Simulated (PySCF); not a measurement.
# C2H7AlSi (SMILES [AlH2]/[CH]=C/[SiH3]): MP2/def2-TZVP

Aim: the vertical ionisation energy of C2H7AlSi at MP2/def2-TZVP, from 2 runs. Input form: a Python script.

The results are computed with PySCF 2.14.0.

## Step 1: Starting point

The species is C2H7AlSi (11 atoms), meant as a singlet with charge 0. SMILES: `[AlH2]/[CH]=C/[SiH3]`. Geometry: a GFN2-xTB relaxation, a rough one for these elements and not checked as a minimum.

Bond lengths: Al1–C2 1.978 Å, C2–C3 1.344 Å, C3–Si4 1.884 Å, Al1–H5 1.554 Å, Al1–H6 1.553 Å, C2–H7 1.090 Å, C3–H8 1.095 Å, Si4–H9 1.466 Å, Si4–H10 1.465 Å, Si4–H11 1.466 Å. Some angles: Al1–C2–C3 109.4°, C2–C3–Si4 127.1°, Al1–C2–H7 132.9°, C3–C2–H7 117.7°, C2–Al1–H5 128.5°, C2–Al1–H6 115.8°, C2–C3–H8 116.6°, Si4–C3–H8 116.3°, C3–Si4–H9 108.9°, C3–Si4–H10 109.0°.

## Step 2: The energy at MP2/def2-TZVP

The input, run.py:

```python
from pyscf import gto, mp

molecule = gto.M(
    atom='''
Al     2.503358     2.585542     3.051246
C      1.295653     1.375947    -0.272669
C     -0.428949    -0.456898     0.072112
Si    -2.182709    -2.257164    -2.450465
H      4.484056     4.676789     3.624948
H      1.317423     1.275773     5.394904
H      1.759486     1.904088    -2.208032
H     -0.866591    -0.960642     2.031663
H     -4.901326    -1.839289    -2.122181
H     -1.370127    -1.349926    -4.936286
H     -1.610273    -4.954219    -2.185260
''',
    basis='def2-tzvp',
    verbose=3,
    charge=0,
    max_memory=1860,
    unit='bohr',
)

myscf = molecule.RHF()
myscf.conv_tol = 1e-10
myscf.kernel()
if not myscf.converged:
    myscf = myscf.newton().run(myscf.mo_coeff, myscf.mo_occ)

pt = mp.MP2(myscf, frozen=12).run()
e_tot = pt.e_tot
print('E = %.10f Eh' % e_tot)
```

On the command line:

```console
OMP_NUM_THREADS=1 python run.py
```

Log:

```text
converged SCF energy = -610.664809902528
E(RMP2) = -611.173733025549  E_corr = -0.508923123021023
E(SCS-RMP2) = -611.189427347707  E_corr = -0.524617445178609
E = -611.1737330255 Eh
```

Run time: 19 s. Hardware: 1 thread of Arm Neoverse V1, shared host; peak memory 1.3 GiB.

## Step 3: The doublet cation, same level

The input, job.py:

```python
from pyscf import gto, mp

mol = gto.M(
    atom='''
Al   1.324720   1.368210   1.614650
C    0.685630   0.728120  -0.144290
C   -0.226990  -0.241780   0.038160
Si  -1.155040  -1.194440  -1.296730
H    2.372860   2.474850   1.918240
H    0.697150   0.675110   2.854860
H    0.931080   1.007600  -1.168440
H   -0.458580  -0.508350   1.075110
H   -2.593670  -0.973310  -1.123010
H   -0.725040  -0.714350  -2.612170
H   -0.852120  -2.621660  -1.156390
''',
    basis='def2-tzvp',
    verbose=4,
    spin=1,
    max_memory=1860,
    charge=1,
)

mf = mol.UHF()
mf.conv_tol = 1e-10
mf.kernel()
if not mf.converged:
    mf = mf.newton().run(mf.mo_coeff, mf.mo_occ)

pt = mp.MP2(mf, frozen=12).run()
energy = pt.e_tot
print('Final energy', energy)
```

On the command line:

```console
OMP_NUM_THREADS=1 python job.py
```

Log:

```text
PySCF version 2.14.0

[INPUT] num. atoms = 11
[INPUT] num. electrons = 45
[INPUT] charge = 1
[INPUT] spin (= nelec alpha-beta = 2S) = 1
[INPUT] symmetry False subgroup None
[INPUT] Mole.unit = angstrom
[INPUT] Symbol           X                Y                Z      unit          X                Y                Z       unit  Magmom
[INPUT]  1 Al     1.324720000000   1.368210000000   1.614650000000 AA    2.503357991734   2.585542180891   3.051246287029 Bohr   0.0
[INPUT]  2 C      0.685630000000   0.728120000000  -0.144290000000 AA    1.295652922786   1.375947385818  -0.272668582513 Bohr   0.0
[INPUT]  3 C     -0.226990000000  -0.241780000000   0.038160000000 AA   -0.428948933015  -0.456897982397   0.072111948913 Bohr   0.0
[INPUT]  4 Si    -1.155040000000  -1.194440000000  -1.296730000000 AA   -2.182709262918  -2.257164472225  -2.450464557507 Bohr   0.0
[INPUT]  5 H      2.372860000000   2.474850000000   1.918240000000 AA    4.484055531935   4.676788699380   3.624948241186 Bohr   0.0
[INPUT]  6 H      0.697150000000   0.675110000000   2.854860000000 AA    1.317422567741   1.275773003955   5.394903523976 Bohr   0.0
[INPUT]  7 H      0.931080000000   1.007600000000  -1.168440000000 AA    1.759486200060   1.904088043112  -2.208031592987 Bohr   0.0
[INPUT]  8 H     -0.458580000000  -0.508350000000   1.075110000000 AA   -0.866590606203  -0.960642275423   2.031663453781 Bohr   0.0
[INPUT]  9 H     -2.593670000000  -0.973310000000  -1.123010000000 AA   -4.901325957501  -1.839289334300  -2.122181335148 Bohr   0.0
[INPUT] 10 H     -0.725040000000  -0.714350000000  -2.612170000000 AA   -1.370127029355  -1.349925857083  -4.936285890805 Bohr   0.0
[INPUT] 11 H     -0.852120000000  -2.621660000000  -1.156390000000 AA   -1.610273425264  -4.954219391727  -2.185260393186 Bohr   0.0

nuclear repulsion = 172.95093680149
number of shells = 76
number of NR pGTOs = 274
number of NR cGTOs = 178
basis = def2-tzvp
ecp = {}

[... 111 lines left out ...]
[... the frontier-level lines of each cycle are left out ...]
cycle= 24 E= -610.326929123026  delta_E= -1.31e-08  |g|= 1.79e-05  |ddm|= 0.000245
cycle= 25 E= -610.326929142042  delta_E= -1.9e-08  |g|= 1.48e-05  |ddm|= 0.000426
cycle= 26 E= -610.32692915909  delta_E= -1.7e-08  |g|= 1.1e-05  |ddm|= 0.000536
cycle= 27 E= -610.326929167733  delta_E= -8.64e-09  |g|= 6.73e-06  |ddm|= 0.000466
cycle= 28 E= -610.326929170102  delta_E= -2.37e-09  |g|= 3.81e-06  |ddm|= 0.000276
cycle= 29 E= -610.326929170462  delta_E= -3.6e-10  |g|= 2.03e-06  |ddm|= 0.000101
cycle= 30 E= -610.32692917052  delta_E= -5.82e-11  |g|= 8.12e-07  |ddm|= 4.25e-05
Extra cycle  E= -610.326929170522  delta_E= -1.93e-12  |g|= 5.66e-07  |ddm|= 1.34e-06
converged SCF energy = -610.326929170522  <S^2> = 0.92674186  2S+1 = 2.1695547

******** <class 'pyscf.mp.ump2.UMP2'> ********
nocc = (np.int64(11), np.int64(10)), nmo = (166, 166)
frozen orbitals 12
E(UMP2) = -610.799676999151  E_corr = -0.472747828628355
E(SCS-UMP2) = -610.813572574659  E_corr = -0.486643404136261
E_corr(same-spin) = -0.0930622964051136
E_corr(oppo-spin) = -0.379685532223242
Final energy -610.7996769991507
```

Wall time 93 s (1 thread of Arm Neoverse V1, shared host); peak memory 2 GiB.

## Step 4: What came out

At MP2/def2-TZVP, 12 core orbitals frozen:

| quantity | value |
| --- | --- |
| singlet C2H7AlSi: total energy | -611.17373 Eh |
| singlet C2H7AlSi: dipole moment (Hartree–Fock density) | 0.52 D |
| singlet C2H7AlSi: HOMO energy (Hartree–Fock orbitals) | -10.40 eV |
| singlet C2H7AlSi: LUMO energy (Hartree–Fock orbitals) | 1.15 eV |
| singlet C2H7AlSi: HOMO–LUMO gap (Hartree–Fock orbitals) | 11.55 eV |
| singlet C2H7AlSi: correlation energy (12 core orbitals frozen) | -508.9 mEh |
| doublet cation: total energy | -610.79968 Eh |
| doublet cation: HOMO energy (Hartree–Fock orbitals) (highest over α and β) | -16.44 eV |
| doublet cation: LUMO energy (Hartree–Fock orbitals) (lowest over α and β) | -7.65 eV |
| doublet cation: correlation energy (12 core orbitals frozen) | -472.7 mEh |
| doublet cation: ⟨S²⟩ of the reference determinant | 0.927 |
| vertical ionisation energy (to the doublet cation) | 10.179 eV |

Removing an electron at fixed nuclei costs 10.18 eV (982 kJ/mol). Mulliken charges (singlet C2H7AlSi) of the mean-field density run from -0.40 on C2 to +0.55 on Al1; they depend strongly on the basis. ⟨S²⟩ (doublet cation) is 0.93 where a pure doublet has 0.75: the reference is spin-contaminated.
